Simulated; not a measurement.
# Hf7S8O8: the cost of one run

Program: an electronic-structure code. Level of theory: DFT PBE, scalar-relativistic, plane waves, PAW. These are calculated values, not measurements.

1 further run of the same task is left out (set aside as unsound or not needed).

## Step 1: Starting point

It takes space group I4mm (No. 107, tetragonal). The conventional cell has a = 7.173 Å, b = 7.173 Å, c = 12.760 Å, α = 90.00°, β = 90.00°, γ = 90.00°. Hf (site symmetry 2mm) is surrounded by 4 O at 2.19 Å and 5 S at 2.75 to 2.77 Å. Hf (site symmetry 4mm) is surrounded by 4 O at 2.19 Å and 5 S at 2.75 to 2.77 Å. Hf (site symmetry m) has 4 O at 2.19 Å and 5 S at 2.75 to 2.77 Å as nearest neighbours. Around S (site symmetry 4mm) lie 4 Hf at 2.77 Å. S (site symmetry 2mm) is surrounded by 5 Hf at 2.75 to 2.77 Å. S (site symmetry 4mm) has 5 Hf at 2.75 to 2.77 Å as nearest neighbours. S (site symmetry m) is surrounded by 4 Hf at 2.75 to 2.77 Å. Around O (site symmetry m) lie 4 Hf at 2.19 Å. Only part of the 9 independent sites is listed.

Coordinates:

```
Hf S O
1.0
     0.00000   -7.17313    0.00000
     7.17313    0.00000    0.00000
    -3.58656    3.58656    6.38000
Hf S O
7 8 8
Direct
  0.59846 0.34846 0.19692
  0.09846 0.84846 0.19692
  0.59846 0.84846 0.19692
  0.65154 0.90154 0.80308
  0.15154 0.90154 0.80308
  0.65154 0.40154 0.80308
  0.15154 0.40154 0.80308
  0.31379 0.56379 0.62759
  0.81379 0.56379 0.62759
  0.31379 0.06379 0.62759
  0.81379 0.06379 0.62759
  0.43621 0.18621 0.37241
  0.93621 0.18621 0.37241
  0.43621 0.68621 0.37241
  0.93621 0.68621 0.37241
  0.50000 0.50000 0.00000
  0.00000 0.50000 0.00000
  0.50000 0.00000 0.00000
  0.00000 0.00000 0.00000
  0.25000 0.25000 0.00000
  0.75000 0.25000 0.00000
  0.25000 0.75000 0.00000
  0.75000 0.75000 0.00000
```

It goes back to an entry of the Materials Project, which need not be the stable form.

It is built from the cell relaxed beforehand with the same method (13.68 Å³/atom).

## Step 2: Setting up the jump

The supercell lacks one Hf atom, at fractional position (0.098, 0.348, 0.197), and holds 23 atoms. Atom 7 (Hf), 3.57 Å away, is to jump into the empty site. The cell is fixed.

## Step 3: Relaxing around the vacancy

Input file input.yaml:

```yaml
crystal:
  lattice:
    - [0.0, -7.1731263254, 0.0]
    - [7.1731263254, 0.0, 0.0]
    - [-3.5865631627, 3.5865631627, 6.3799960424]
  atoms:
    - { symbol: Hf, position: [0.598458262, 0.348458262, 0.1969165239] }
    - { symbol: Hf, position: [0.098458262, 0.848458262, 0.1969165239] }
    - { symbol: Hf, position: [0.598458262, 0.848458262, 0.1969165239] }
    - { symbol: Hf, position: [0.651541738, 0.901541738, 0.8030834761] }
    - { symbol: Hf, position: [0.151541738, 0.901541738, 0.8030834761] }
    - { symbol: Hf, position: [0.651541738, 0.401541738, 0.8030834761] }
    - { symbol: Hf, position: [0.151541738, 0.401541738, 0.8030834761] }
    - { symbol: S, position: [0.3137932038, 0.5637932038, 0.6275864075] }
    - { symbol: S, position: [0.8137932038, 0.5637932038, 0.6275864075] }
    - { symbol: S, position: [0.3137932038, 0.0637932038, 0.6275864075] }
    - { symbol: S, position: [0.8137932038, 0.0637932038, 0.6275864075] }
    - { symbol: S, position: [0.4362067962, 0.1862067962, 0.3724135925] }
    - { symbol: S, position: [0.9362067962, 0.1862067962, 0.3724135925] }
    - { symbol: S, position: [0.4362067962, 0.6862067962, 0.3724135925] }
    - { symbol: S, position: [0.9362067962, 0.6862067962, 0.3724135925] }
    - { symbol: O, position: [0.5, 0.5, 0.0] }
    - { symbol: O, position: [0.0, 0.5, 0.0] }
    - { symbol: O, position: [0.5, 0.0, 0.0] }
    - { symbol: O, position: [0.0, 0.0, 0.0] }
    - { symbol: O, position: [0.25, 0.25, 0.0] }
    - { symbol: O, position: [0.75, 0.25, 0.0] }
    - { symbol: O, position: [0.25, 0.75, 0.0] }
    - { symbol: O, position: [0.75, 0.75, 0.0] }
basis:
  ecutwfc: 420
kpoints:
  mp_grid: { grid: [4, 4, 4] }
hamiltonian:
  xc: pbe
scf:
  occupations: { method: gaussian, width: 0.05 }
output:
  forces: true
  stress: true
  eigenvalues: true
  write_density: true
  write_potential: true
  elf: true
  volumetric_format: npy
relax:
  adjacent_minimum: "off"
  f_tol: 0.02
  max_steps: 50
```

The run is started by

```
> dft run input.yaml --threads 4 --pin off --max-ram 9216MiB --backend cpu --events-out ev --progress --plain --runs-dir out
```

What time and memory should one allow on 4 threads of AMD EPYC 7R43 (Zen 3), shared host?

About 2.6 min, with a peak of 1.6 GiB.
